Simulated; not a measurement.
# MgO: band edges up the ladder, part 2 of 3

How do gap and band edges of MgO move from rung to rung, and at what price?

DFT PBE, scalar-relativistic, plane waves, PAW. Steps at another level of theory say so in their titles or inputs.

## Step 3: Relaxing cell and atoms

Contents of input.yaml:

```yaml
crystal:
  lattice:
    - [0.0, 2.1085, 2.1085]
    - [2.1085, 0.0, 2.1085]
    - [2.1085, 2.1085, 0.0]
  atoms:
    - { symbol: Mg, position: [0.0, 0.0, 0.0] }
    - { symbol: O, position: [0.5, 0.5, 0.5] }
basis:
  ecutwfc: 420
kpoints:
  mp_grid: { grid: [10, 10, 10] }
hamiltonian:
  xc: pbe
scf:
  occupations: { method: gaussian, width: 0.02 }
output:
  forces: true
  stress: true
  eigenvalues: true
relax:
  adjacent_minimum: "off"
  f_tol: 0.005
  max_steps: 80
  cell: { stress_tol: 0.05 }
```

Started as:

```
$ dft run input.yaml --threads 1 --pin off --max-ram 2560MiB --backend cpu --events-out ev --progress --plain --runs-dir out
```

The log of the run:

```text
Warning: RAYON_NUM_THREADS=1 ignored (pool sized by the plan → 1); use --threads N
Engine: dft, x86_64-unknown-linux-gnu
Pseudopotentials: kind: paw
Pseudopotential: Mg, paw, valence charge 10, recommended cutoff 420 eV (normal), Mg.paw
Pseudopotential: O, paw, valence charge 6, recommended cutoff 420 eV (normal), O.paw
Functional definition: PBE
  parameter kappa = 0.804
  parameter beta = 0.06672455060314922
  exchange = pbe_x(kappa = kappa, mu = beta*pi^2/3)
  correlation = pbe_c(beta = beta)
Crystal: 2 atoms, lattice volume = 18.748 Å³
Basis set: ecut = 420 eV, 339 PW (Γ), exchange–correlation on 40×40×40 points (8 copies of the dense FFT grid, shifted against one another)
Bands: 12, of which v1, the nominal top of the filled ones, is band 8 counted from 1 (7 counted from 0)
Symmetry: 48 space group operations
Space group: Fm-3m (ITA 225), of the structure as read, at distance tolerance 2.7e-5 Å
k-points: 47 of 1000
Non-local potential: Mg, projectors of the file, l = 0: 3, l = 1: 2, l = 2: 1
Non-local potential: O, projectors of the file, l = 0: 2, l = 1: 2, l = 2: 1
PAW form: soft (Blöchl's): semilocal exchange-correlation on the pseudo side does not see the compensation charge
PAW one-centre angular grid: Mg, 110 points (default); XC on 64 Gauss nodes
PAW one-centre angular grid: O, 110 points (default); XC on 64 Gauss nodes
Initial density: superposition of atomic densities (neutral atoms: chi_scale 0, normalization atom), corrected by the library's trained network
Initial wavefunctions: pseudopotential atomic-orbital guess
Functional: x = pbe(κ = 0.804, μ = 0.2195149727645171), c = pbe(β = 0.06672455060314922)
SCF iter   1: F=—  HF=-2494.132088 eV  |F-HF|=—  |Δ(HF+E_count)|=         —  Δρ=5.93e-4  dr2=1.14e-5  ethr=1.77e-3  ⟨swp⟩=6.0  Hψ=3333  notcnv=0
preconditioner: auto → none  [insulator: Δε(μ)=4.708 eV  Ē_g=18.500 eV  σ=0.020 eV  W_gap=1.00  n_scr=8 (ndim 8)  ℏωp=24.3 eV  f_vac=0.000  D(μ)=0.00/eV (n_scr^D=0)  ε∞_Penn≈2.7]
SCF iter   2: F=—  HF=-2494.132730 eV  |F-HF|=—  |Δ(HF+E_count)|=   6.42e-4  Δρ=4.09e-4  dr2=1.38e-5  ethr=7.12e-8  ⟨swp⟩=3.6  Hψ=1685  notcnv=0
SCF iter   3: F=—  HF=-2494.132747 eV  |F-HF|=—  |Δ(HF+E_count)|=   1.67e-5  Δρ=2.44e-4  dr2=4.15e-6  ethr=7.12e-8  ⟨swp⟩=2.0  Hψ=885  notcnv=0
SCF iter   4: F=—  HF=-2494.132766 eV  |F-HF|=—  |Δ(HF+E_count)|=   1.94e-5  Δρ=4.49e-5  dr2=1.84e-7  ethr=2.60e-8  ⟨swp⟩=2.0  Hψ=885  notcnv=0
iter 5 did not close the SCF: its close was put off for the readings that it lacked (scf_convergence_deferred on its scf_iter line)
SCF iter   5: F=-2494.132766 eV  HF=-2494.132766 eV  |F-HF|=2.15e-8  |Δ(HF+E_count)|=   2.82e-8  Δρ=1.35e-5  dr2=1.87e-8  ethr=1.15e-9  ⟨swp⟩=2.5  Hψ=904  notcnv=0
SCF iter   6: F=-2494.132766 eV  HF=-2494.132766 eV  |F-HF|=3.70e-9  |Δ(HF+E_count)|=   8.54e-9  Δρ=5.46e-6  dr2=3.31e-9  ethr=1.17e-10  ⟨swp⟩=1.6  Hψ=1759  notcnv=0
SCF 1 converged in 6 iterations: F = -2494.132766 eV  dr2 = 3.31e-9
relax step   1: F+E_penalty+E_count = -2494.13276606 eV  Δ(F+E_penalty+E_count) = +0.000e0 eV  max|allowed force component| = 1.076e-29 eV/Å  Δτ_max = 0.0000 Å  P = +4.096 GPa  Ω = 18.748 Å³  (6 SCF iters, dr2 threshold 1.00e-7 eV, accepted)
Crystal: 2 atoms, lattice volume = 18.953 Å³
Initial density: handed on by an earlier stage of this run
Initial wavefunctions: those handed on with the density
iter 1 solved again at ethr=1.28e-6 eV; its pass at ethr=3.10e-3 eV (dr2=2.04e-4 eV) is discarded
SCF iter   1: F=—  HF=-2494.136116 eV  |F-HF|=—  |Δ(HF+E_count)|=         —  Δρ=1.13e-3  dr2=1.90e-4  ethr=1.28e-6  ⟨swp⟩=2.6  Hψ=4081  notcnv=0
preconditioner: auto → none  [insulator: Δε(μ)=4.601 eV  Ē_g=18.372 eV  σ=0.020 eV  W_gap=1.00  n_scr=8 (ndim 8)  ℏωp=24.1 eV  f_vac=0.000  D(μ)=0.00/eV (n_scr^D=0)  ε∞_Penn≈2.7]
SCF iter   2: F=—  HF=-2494.136055 eV  |F-HF|=—  |Δ(HF+E_count)|=   6.08e-5  Δρ=3.86e-4  dr2=2.45e-5  ethr=1.19e-6  ⟨swp⟩=2.4  Hψ=706  notcnv=0
SCF iter   3: F=—  HF=-2494.136052 eV  |F-HF|=—  |Δ(HF+E_count)|=   2.75e-6  Δρ=7.40e-5  dr2=7.86e-7  ethr=1.53e-7  ⟨swp⟩=2.0  Hψ=725  notcnv=0
iter 4 did not close the SCF: its close was put off for the readings that it lacked (scf_convergence_deferred on its scf_iter line)
SCF iter   4: F=-2494.136053 eV  HF=-2494.136053 eV  |F-HF|=1.06e-9  |Δ(HF+E_count)|=   2.27e-7  Δρ=6.16e-6  dr2=4.75e-9  ethr=4.91e-9  ⟨swp⟩=2.0  Hψ=731  notcnv=0
iter 5 did not close the SCF: its close was put off for the readings that it lacked (scf_convergence_deferred on its scf_iter line)
SCF iter   5: F=-2494.136053 eV  HF=-2494.136053 eV  |F-HF|=1.26e-10  |Δ(HF+E_count)|=  8.31e-10  Δρ=1.00e-6  dr2=8.67e-11  ethr=2.97e-11  ⟨swp⟩=2.6  Hψ=896  notcnv=0
SCF iter   6: F=-2494.136053 eV  HF=-2494.136053 eV  |F-HF|=0.00e0  |Δ(HF+E_count)|=  6.64e-11  Δρ=1.43e-7  dr2=1.57e-12  ethr=1.00e-12  ⟨swp⟩=1.0  Hψ=1650  notcnv=0
SCF 2 converged in 6 iterations: F = -2494.136053 eV  dr2 = 1.57e-12
relax step   2: F+E_penalty+E_count = -2494.13605264 eV  Δ(F+E_penalty+E_count) = -3.287e-3 eV  max|allowed force component| = 5.233e-29 eV/Å  Δτ_max = 0.0000 Å  P = +2.245 GPa  Ω = 18.953 Å³  energy of the carried Pulay correction = -7.695e-4 eV  (6 SCF iters, dr2 threshold 2.00e-7 eV, accepted)
Crystal: 2 atoms, lattice volume = 19.209 Å³
iter 1 solved again at ethr=1.86e-6 eV; its pass at ethr=3.10e-3 eV (dr2=2.98e-4 eV) is discarded
SCF iter   1: F=—  HF=-2494.137022 eV  |F-HF|=—  |Δ(HF+E_count)|=         —  Δρ=1.36e-3  dr2=2.77e-4  ethr=1.86e-6  ⟨swp⟩=2.6  Hψ=4087  notcnv=0
preconditioner: auto → none  [insulator: Δε(μ)=4.474 eV  Ē_g=18.218 eV  σ=0.020 eV  W_gap=1.00  n_scr=8 (ndim 8)  ℏωp=24.0 eV  f_vac=0.000  D(μ)=0.00/eV (n_scr^D=0)  ε∞_Penn≈2.7]
SCF iter   2: F=—  HF=-2494.136952 eV  |F-HF|=—  |Δ(HF+E_count)|=   6.95e-5  Δρ=4.71e-4  dr2=3.66e-5  ethr=1.73e-6  ⟨swp⟩=2.4  Hψ=708  notcnv=0
SCF iter   3: F=—  HF=-2494.136933 eV  |F-HF|=—  |Δ(HF+E_count)|=   1.90e-5  Δρ=8.76e-5  dr2=1.11e-6  ethr=2.29e-7  ⟨swp⟩=2.0  Hψ=734  notcnv=0
iter 4 did not close the SCF: its close was put off for the readings that it lacked (scf_convergence_deferred on its scf_iter line)
SCF iter   4: F=-2494.136934 eV  HF=-2494.136934 eV  |F-HF|=8.28e-9  |Δ(HF+E_count)|=   3.86e-7  Δρ=8.31e-6  dr2=1.47e-8  ethr=6.91e-9  ⟨swp⟩=2.0  Hψ=736  notcnv=0
iter 5 did not close the SCF: its close was put off for the readings that it lacked (scf_convergence_deferred on its scf_iter line)
SCF iter   5: F=-2494.136934 eV  HF=-2494.136934 eV  |F-HF|=3.70e-10  |Δ(HF+E_count)|=   2.86e-9  Δρ=2.75e-6  dr2=5.59e-10  ethr=9.18e-11  ⟨swp⟩=2.0  Hψ=895  notcnv=0
SCF iter   6: F=-2494.136934 eV  HF=-2494.136934 eV  |F-HF|=2.73e-12  |Δ(HF+E_count)|=  1.89e-10  Δρ=2.30e-7  dr2=3.23e-12  ethr=3.49e-12  ⟨swp⟩=1.0  Hψ=1698  notcnv=0
SCF 3 converged in 6 iterations: F = -2494.136934 eV  dr2 = 3.23e-12
relax step   3: F+E_penalty+E_count = -2494.13693355 eV  Δ(F+E_penalty+E_count) = -8.809e-4 eV  max|allowed force component| = 4.528e-30 eV/Å  Δτ_max = 0.0000 Å  P = +0.068 GPa  Ω = 19.209 Å³  energy of the carried Pulay correction = -1.714e-3 eV  (6 SCF iters, dr2 threshold 2.00e-7 eV, accepted)
Crystal: 2 atoms, lattice volume = 19.217 Å³
iter 1 solved again at ethr=1.92e-9 eV; its pass at ethr=3.10e-3 eV (dr2=3.07e-7 eV) is discarded
SCF iter   1: F=—  HF=-2494.136921 eV  |F-HF|=—  |Δ(HF+E_count)|=         —  Δρ=4.50e-5  dr2=2.95e-7  ethr=1.92e-9  ⟨swp⟩=2.5  Hψ=3959  notcnv=0
SCF iter   2: F=—  HF=-2494.136906 eV  |F-HF|=—  |Δ(HF+E_count)|=   1.52e-5  Δρ=1.29e-5  dr2=2.82e-8  ethr=1.84e-9  ⟨swp⟩=2.0  Hψ=940  notcnv=0
iter 3 did not close the SCF: its close was put off for the readings that it lacked (scf_convergence_deferred on its scf_iter line)
SCF iter   3: F=-2494.136906 eV  HF=-2494.136906 eV  |F-HF|=7.98e-10  |Δ(HF+E_count)|=  9.05e-10  Δρ=4.08e-6  dr2=2.39e-9  ethr=1.76e-10  ⟨swp⟩=2.8  Hψ=914  notcnv=0
iter 4 did not close the SCF: its close was put off for the readings that it lacked (scf_convergence_deferred on its scf_iter line)
SCF iter   4: F=-2494.136906 eV  HF=-2494.136906 eV  |F-HF|=2.05e-11  |Δ(HF+E_count)|=  4.82e-11  Δρ=9.53e-7  dr2=1.58e-10  ethr=1.49e-11  ⟨swp⟩=2.7  Hψ=832  notcnv=0
iter 5 did not close the SCF: its close was put off for the readings that it lacked (scf_convergence_deferred on its scf_iter line)
SCF iter   5: F=-2494.136906 eV  HF=-2494.136906 eV  |F-HF|=1.36e-12  |Δ(HF+E_count)|=  2.73e-11  Δρ=1.33e-7  dr2=1.38e-12  ethr=1.00e-12  ⟨swp⟩=2.0  Hψ=744  notcnv=0
SCF iter   6: F=-2494.136906 eV  HF=-2494.136906 eV  |F-HF|=0.00e0  |Δ(HF+E_count)|=    0.00e0  Δρ=4.09e-9  dr2=1.52e-15  ethr=1.00e-12  ⟨swp⟩=1.1  Hψ=1321  notcnv=0
SCF 4 converged in 6 iterations: F = -2494.136906 eV  dr2 = 1.52e-15
relax step   4: F+E_penalty+E_count = -2494.13690567 eV  Δ(F+E_penalty+E_count) = +2.788e-5 eV  max|allowed force component| = 2.445e-29 eV/Å  Δτ_max = 0.0000 Å  P = +0.001 GPa  Ω = 19.217 Å³  energy of the carried Pulay correction = -1.744e-3 eV  (6 SCF iters, dr2 threshold 1.15e-8 eV, accepted)
Basis set: ecut = 420 eV, 339 PW (Γ), exchange–correlation on 48×48×48 points (8 copies of the dense FFT grid, shifted against one another)
Initial wavefunctions: pseudopotential atomic-orbital guess (no wavefunctions were taken with the density)
iter 1 solved again at ethr=1.70e-7 eV; its pass at ethr=3.10e-3 eV (dr2=2.73e-5 eV) is discarded
SCF iter   1: F=—  HF=-2494.138848 eV  |F-HF|=—  |Δ(HF+E_count)|=         —  Δρ=3.10e-4  dr2=1.72e-6  ethr=1.70e-7  ⟨swp⟩=2.9  Hψ=4858  notcnv=0
SCF iter   2: F=—  HF=-2494.138885 eV  |F-HF|=—  |Δ(HF+E_count)|=   3.68e-5  Δρ=1.46e-4  dr2=2.82e-7  ethr=1.08e-8  ⟨swp⟩=2.0  Hψ=729  notcnv=0
SCF iter   3: F=—  HF=-2494.138901 eV  |F-HF|=—  |Δ(HF+E_count)|=   1.63e-5  Δρ=2.30e-5  dr2=7.40e-9  ethr=1.76e-9  ⟨swp⟩=2.0  Hψ=752  notcnv=0
SCF iter   4: F=—  HF=-2494.138901 eV  |F-HF|=—  |Δ(HF+E_count)|=   4.08e-7  Δρ=8.21e-7  dr2=3.33e-11  ethr=4.62e-11  ⟨swp⟩=2.0  Hψ=752  notcnv=0
iter 5 did not close the SCF: its close was put off for the readings that it lacked (scf_convergence_deferred on its scf_iter line)
SCF iter   5: F=-2494.138901 eV  HF=-2494.138901 eV  |F-HF|=0.00e0  |Δ(HF+E_count)|=  1.28e-10  Δρ=1.22e-7  dr2=1.08e-12  ethr=1.00e-12  ⟨swp⟩=2.7  Hψ=762  notcnv=0
SCF iter   6: F=-2494.138901 eV  HF=-2494.138901 eV  |F-HF|=4.55e-13  |Δ(HF+E_count)|=  4.55e-13  Δρ=1.15e-8  dr2=1.30e-14  ethr=1.00e-12  ⟨swp⟩=3.7  Hψ=2127  notcnv=0
SCF 5 converged in 6 iterations: F = -2494.138901 eV  dr2 = 1.30e-14
relax step   5: F+E_penalty+E_count = -2494.13890134 eV  Δ(F+E_penalty+E_count) = -1.996e-3 eV  max|allowed force component| = 2.656e-29 eV/Å  Δτ_max = 0.0000 Å  P = +0.206 GPa  Ω = 19.217 Å³  stress off target by 2.06e-1 GPa  SCF on the basis re-selected at this cell (its energy is not comparable with the rows above)  (6 SCF iters)
basis re-selected at this cell: Δ(F+E_penalty+E_count) = -1.996e-3 eV, ΔP = +0.205 GPa vs the last step (what re-selecting the basis moved, of the pressure what is left beyond the Pulay correction that the steps carried, after the strain that the cell walked since its last selection, with what the two solves' SCF thresholds leave and, on support functions, any second-order correction that the steps lacked; it is no measure of the basis error at this ecutwfc). The dense FFT grid was sized anew with the basis: this SCF ran on 24×24×24 points, the steps before it on 20×20×20, so part of this shift can come from that change (see relax.cell in the input reference). This SCF's stress stands 2.06e-1 GPa from its target on what of the cell is left free (relax.cell.stress_tol is 5.00e-2 GPa) and its largest allowed force component is 2.66e-29 eV/Å (relax.f_tol is 5.00e-3 eV/Å): not within both, so this SCF does not close the relaxation
Crystal: 2 atoms, lattice volume = 19.242 Å³
iter 1 solved again at ethr=1.60e-8 eV; its pass at ethr=3.10e-3 eV (dr2=2.56e-6 eV) is discarded
SCF iter   1: F=—  HF=-2494.138836 eV  |F-HF|=—  |Δ(HF+E_count)|=         —  Δρ=1.27e-4  dr2=2.42e-6  ethr=1.60e-8  ⟨swp⟩=2.5  Hψ=3931  notcnv=0
preconditioner: auto → none  [insulator: Δε(μ)=4.461 eV  Ē_g=18.203 eV  σ=0.020 eV  W_gap=1.00  n_scr=8 (ndim 8)  ℏωp=23.9 eV  f_vac=0.000  D(μ)=0.00/eV (n_scr^D=0)  ε∞_Penn≈2.7]
SCF iter   2: F=—  HF=-2494.138823 eV  |F-HF|=—  |Δ(HF+E_count)|=   1.32e-5  Δρ=4.57e-5  dr2=3.44e-7  ethr=1.51e-8  ⟨swp⟩=2.6  Hψ=767  notcnv=0
iter 3 did not close the SCF: its close was put off for the readings that it lacked (scf_convergence_deferred on its scf_iter line)
SCF iter   3: F=-2494.138823 eV  HF=-2494.138823 eV  |F-HF|=2.13e-9  |Δ(HF+E_count)|=   3.40e-8  Δρ=8.16e-6  dr2=8.92e-9  ethr=2.15e-9  ⟨swp⟩=2.0  Hψ=738  notcnv=0
iter 4 did not close the SCF: its close was put off for the readings that it lacked (scf_convergence_deferred on its scf_iter line)
SCF iter   4: F=-2494.138823 eV  HF=-2494.138823 eV  |F-HF|=9.82e-11  |Δ(HF+E_count)|=   3.56e-9  Δρ=9.23e-7  dr2=1.96e-10  ethr=5.57e-11  ⟨swp⟩=2.0  Hψ=739  notcnv=0
iter 5 did not close the SCF: its close was put off for the readings that it lacked (scf_convergence_deferred on its scf_iter line)
SCF iter   5: F=-2494.138823 eV  HF=-2494.138823 eV  |F-HF|=1.82e-12  |Δ(HF+E_count)|=  1.68e-11  Δρ=2.55e-7  dr2=5.04e-12  ethr=1.23e-12  ⟨swp⟩=2.6  Hψ=845  notcnv=0
SCF iter   6: F=-2494.138823 eV  HF=-2494.138823 eV  |F-HF|=0.00e0  |Δ(HF+E_count)|=  1.36e-12  Δρ=2.70e-8  dr2=5.05e-14  ethr=1.00e-12  ⟨swp⟩=1.0  Hψ=1316  notcnv=0
SCF 6 converged in 6 iterations: F = -2494.138823 eV  dr2 = 5.05e-14
relax step   6: F+E_penalty+E_count = -2494.13882311 eV  Δ(F+E_penalty+E_count) = +7.824e-5 eV  max|allowed force component| = 5.867e-30 eV/Å  Δτ_max = 0.0000 Å  P = +0.008 GPa  Ω = 19.242 Å³  energy of the carried Pulay correction = -9.483e-5 eV  (6 SCF iters, dr2 threshold 1.06e-7 eV, accepted)
iter 1 solved again at ethr=1.24e-7 eV; its pass at ethr=3.10e-3 eV (dr2=1.98e-5 eV) is discarded
SCF iter   1: F=—  HF=-2494.138976 eV  |F-HF|=—  |Δ(HF+E_count)|=         —  Δρ=1.70e-5  dr2=9.27e-9  ethr=1.24e-7  ⟨swp⟩=2.9  Hψ=4853  notcnv=0
SCF iter   2: F=—  HF=-2494.138963 eV  |F-HF|=—  |Δ(HF+E_count)|=   1.31e-5  Δρ=7.21e-6  dr2=1.37e-9  ethr=5.80e-11  ⟨swp⟩=2.0  Hψ=942  notcnv=0
SCF iter   3: F=—  HF=-2494.138963 eV  |F-HF|=—  |Δ(HF+E_count)|=   3.16e-9  Δρ=2.18e-6  dr2=1.19e-10  ethr=8.59e-12  ⟨swp⟩=2.0  Hψ=723  notcnv=0
iter 4 did not close the SCF: its close was put off for the readings that it lacked (scf_convergence_deferred on its scf_iter line)
SCF iter   4: F=-2494.138963 eV  HF=-2494.138963 eV  |F-HF|=2.27e-12  |Δ(HF+E_count)|=  3.78e-10  Δρ=1.39e-7  dr2=7.27e-13  ethr=1.00e-12  ⟨swp⟩=2.0  Hψ=752  notcnv=0
iter 5 did not close the SCF: its close was put off for the readings that it lacked (scf_convergence_deferred on its scf_iter line)
SCF iter   5: F=-2494.138963 eV  HF=-2494.138963 eV  |F-HF|=0.00e0  |Δ(HF+E_count)|=  2.73e-12  Δρ=3.17e-8  dr2=8.44e-14  ethr=1.00e-12  ⟨swp⟩=1.0  Hψ=564  notcnv=0
iter 6 did not close the SCF: its close was put off for the readings that it lacked (scf_convergence_deferred on its scf_iter line)
SCF iter   6: F=-2494.138963 eV  HF=-2494.138963 eV  |F-HF|=4.55e-13  |Δ(HF+E_count)|=    0.00e0  Δρ=1.22e-9  dr2=1.33e-16  ethr=1.00e-12  ⟨swp⟩=1.0  Hψ=564  notcnv=0
iter 7 did not close the SCF: its close was put off for the readings that it lacked (scf_convergence_deferred on its scf_iter line)
SCF iter   7: F=-2494.138963 eV  HF=-2494.138963 eV  |F-HF|=4.55e-13  |Δ(HF+E_count)|=  4.55e-13  Δρ=1.63e-10  dr2=1.69e-18  ethr=1.00e-12  ⟨swp⟩=1.0  Hψ=564  notcnv=0
SCF iter   8: F=-2494.138963 eV  HF=-2494.138963 eV  |F-HF|=9.09e-13  |Δ(HF+E_count)|=  9.09e-13  Δρ=3.49e-11  dr2=1.73e-19  ethr=1.00e-12  ⟨swp⟩=2.0  Hψ=1361  notcnv=0
SCF 7 converged in 8 iterations: F = -2494.138963 eV  dr2 = 1.73e-19
relax step   7: F+E_penalty+E_count = -2494.13896321 eV  Δ(F+E_penalty+E_count) = -1.401e-4 eV  max|allowed force component| = 4.306e-30 eV/Å  Δτ_max = 0.0000 Å  P = +0.013 GPa  Ω = 19.242 Å³  stress off target by 1.31e-2 GPa  SCF on the basis re-selected at this cell (its energy is not comparable with the rows above)  (8 SCF iters)
basis re-selected at this cell: Δ(F+E_penalty+E_count) = -1.401e-4 eV, ΔP = +0.005 GPa vs the last step (what re-selecting the basis moved, of the pressure what is left beyond the Pulay correction that the steps carried, after the strain that the cell walked since its last selection, with what the two solves' SCF thresholds leave and, on support functions, any second-order correction that the steps lacked; it is no measure of the basis error at this ecutwfc). This SCF's stress stands 1.31e-2 GPa from its target on what of the cell is left free (relax.cell.stress_tol is 5.00e-2 GPa) and its largest allowed force component is 4.31e-30 eV/Å (relax.f_tol is 5.00e-3 eV/Å): within both
SCF converged after 8 iterations
Free energy (F): -2494.138963 eV
Harris-Foulkes:  -2494.138963 eV  (|F-HF|=9.09e-13)
Internal energy: -2494.138963 eV  (E = F + TS)
E sigma→0 (E₀):  -2494.138963 eV
Fermi energy:    10.005278 eV
--- Per-component energies (eV) ---
  E_band       = -298.645232
  E_kinetic    = 255.005364
  E_local      = -1620.950517  (includes V_loc(G=0)·N_el)
  E_nonlocal   = 142.755624
  E_hartree    = 560.959627
  E_xc         = -105.023384
  E_vxc        = -134.567029  (∫ρ·V_xc dr)
  E_paw        = -450.143979  (= ΣΔE_a)
  E_vpaw       = -62.810399  (= ΣTr[D̂ρ^β])
  E_aug_tail   = 0.002471  (compensation charges beyond the density's cutoff)
  E_ewald      = -1276.744169
  E_smearing   = -0.000000  (= −TS)
  E_closure    = 0.000000  (closes the sum)
  Σ components = -2494.138963   (vs F -2494.138963, Δ=0.00e0)
--- Forces (eV/Å), atoms counted from 1 ---
  atom   1  Mg    -0.00000000    -0.00000000    -0.00000000
  atom   2  O      0.00000000    -0.00000000     0.00000000
  max |Σ_I F_I| component: 8.22e-30 eV/Å
--- Stress (GPa, compression-positive) ---
        0.013138      -0.000000       0.000000
       -0.000000       0.013138      -0.000000
       -0.000000      -0.000000       0.013138
  P = ⅓ Tr σ = 0.0131 GPa (0.131 kbar)
--- Band table (eV; the first three rows and the last of 47) ---
  k-point 0: bands = ["-64.6276", "-31.3520", "-31.3520", "-31.3520", "-9.3309", "7.7746", "7.7746", "7.7746", "12.2359", "23.4253", "23.4253", "23.4253"]
  k-point 1: bands = ["-64.6269", "-31.3594", "-31.3528", "-31.3528", "-9.2275", "7.1292", "7.7100", "7.7100", "12.8664", "22.1790", "23.6530", "23.6530"]
  k-point 2: bands = ["-64.6250", "-31.3786", "-31.3548", "-31.3548", "-8.9443", "5.8411", "7.5483", "7.5483", "14.0651", "20.6573", "24.0999", "24.0999"]
  k-point 46: bands = ["-64.6176", "-31.4034", "-31.3913", "-31.3793", "-7.8238", "4.5620", "5.3421", "6.0995", "18.6395", "19.2850", "19.7329", "23.3273"]
--- Relaxed structure (5 steps of the walk, 5 accepted, 2 SCFs on fresh bases) ---
  F+E_penalty+E_count = -2494.13896321 eV   max|allowed force component| = 4.306e-30 eV/Å   (the final SCF, on the basis selected at the relaxed cell)
  cell:  # Å, volume = 19.2416 Å³
    - [6.711563085199909e-34, 2.126852261917032, 2.126852261917032]
    - [2.126852261917032, -2.8462457071205184e-34, 2.126852261917032]
    - [2.126852261917032, 2.126852261917032, 2.6790510766708842e-34]
  atoms:
    - { symbol: Mg, position: [2.7354797004666e-36, -2.259744100427027e-36, -5.5898933008117747e-36] }
    - { symbol: O, position: [0.5, 0.5, 0.5] }
```

Wall time 4.7 s (1 thread of Intel Xeon Platinum 8488C (Sapphire Rapids), shared host); peak memory 0.3 GiB.

The steps of the relaxation:

```csv
step,E - E(step 1) (eV/cell),largest force component (eV/Å),pressure (GPa),volume (Å³)
1,0.0000,0.0000,4.10,18.75
2,-0.0033,0.0000,2.25,18.95
3,-0.0042,0.0000,0.07,19.21
4,-0.0041,0.0000,0.00,19.22
5,-0.0061,0.0000,0.21,19.22
6,-0.0061,0.0000,0.01,19.24
7,-0.0062,0.0000,0.01,19.24
```

Step 1 is the start. Steps 5, 7 each repeat the geometry before them on a plane-wave basis chosen anew, so the energy can jump there without any move.

Lengths and angles in the start's conventional setting:

|  | before | after | change |
| --- | --- | --- | --- |
| a (Å) | 4.217 | 4.254 | +0.9 % |
| b (Å) | 4.217 | 4.254 | +0.9 % |
| c (Å) | 4.217 | 4.254 | +0.9 % |
| volume (Å³/atom) | 9.37 | 9.62 | +2.6 % |
| shortest distance (Å) | 2.108 | 2.127 | +0.9 % |
| space group (0.01 Å) | Fm-3m | Fm-3m | same |

The run keeps the 48 symmetry operations of the start, so it could not have lowered the symmetry.

## Step 4: Band edges over the whole zone

Contents of input.yaml:

```yaml
crystal:
  lattice:
    - [0.0, 2.1268522619, 2.1268522619]
    - [2.1268522619, 0.0, 2.1268522619]
    - [2.1268522619, 2.1268522619, 0.0]
  atoms:
    - { symbol: Mg, position: [0.0, 0.0, 0.0] }
    - { symbol: O, position: [0.5, 0.5, 0.5] }
basis:
  ecutwfc: 420
kpoints:
  mp_grid: { grid: [10, 10, 10] }
  band_path: { path: [VBM, CBM], npoints: 2 }
hamiltonian:
  xc: pbe
scf:
  occupations: { method: gaussian, width: 0.02 }
output:
  forces: true
  stress: true
  eigenvalues: true
```

Started as:

```
$ dft run input.yaml --threads 1 --pin off --max-ram 2560MiB --backend cpu --events-out ev --progress --plain --runs-dir out
```

The log of the run (excerpt; [...] marks lines left out):

```text
Warning: RAYON_NUM_THREADS=1 ignored (pool sized by the plan → 1); use --threads N
[...]
Pseudopotentials: kind: paw
Pseudopotential: Mg, paw, valence charge 10, recommended cutoff 420 eV (normal), Mg.paw
Pseudopotential: O, paw, valence charge 6, recommended cutoff 420 eV (normal), O.paw
Functional definition: PBE
[...]
Crystal: 2 atoms, lattice volume = 19.242 Å³
[...]
  atom   1  Mg    -0.00000000     0.00000000     0.00000000
  atom   2  O      0.00000000    -0.00000000    -0.00000000
[...]
--- Stress (GPa, compression-positive) ---
        0.012888       0.000000      -0.000000
        0.000000       0.012888      -0.000000
        0.000000       0.000000       0.012888
  P = ⅓ Tr σ = 0.0129 GPa (0.129 kbar)
--- Band table (eV; the first three rows and the last of 47) ---
  k-point 0: bands = ["-64.6276", "-31.3521", "-31.3521", "-31.3521", "-9.3310", "7.7745", "7.7745", "7.7745", "12.2359", "23.4253", "23.4253", "23.4253"]
[...]
```

It took 1.2 s on 1 thread of Intel Xeon Platinum 8488C (Sapphire Rapids), shared host; peak memory 0.29 GiB.

(Continued in part 3 of 3.)
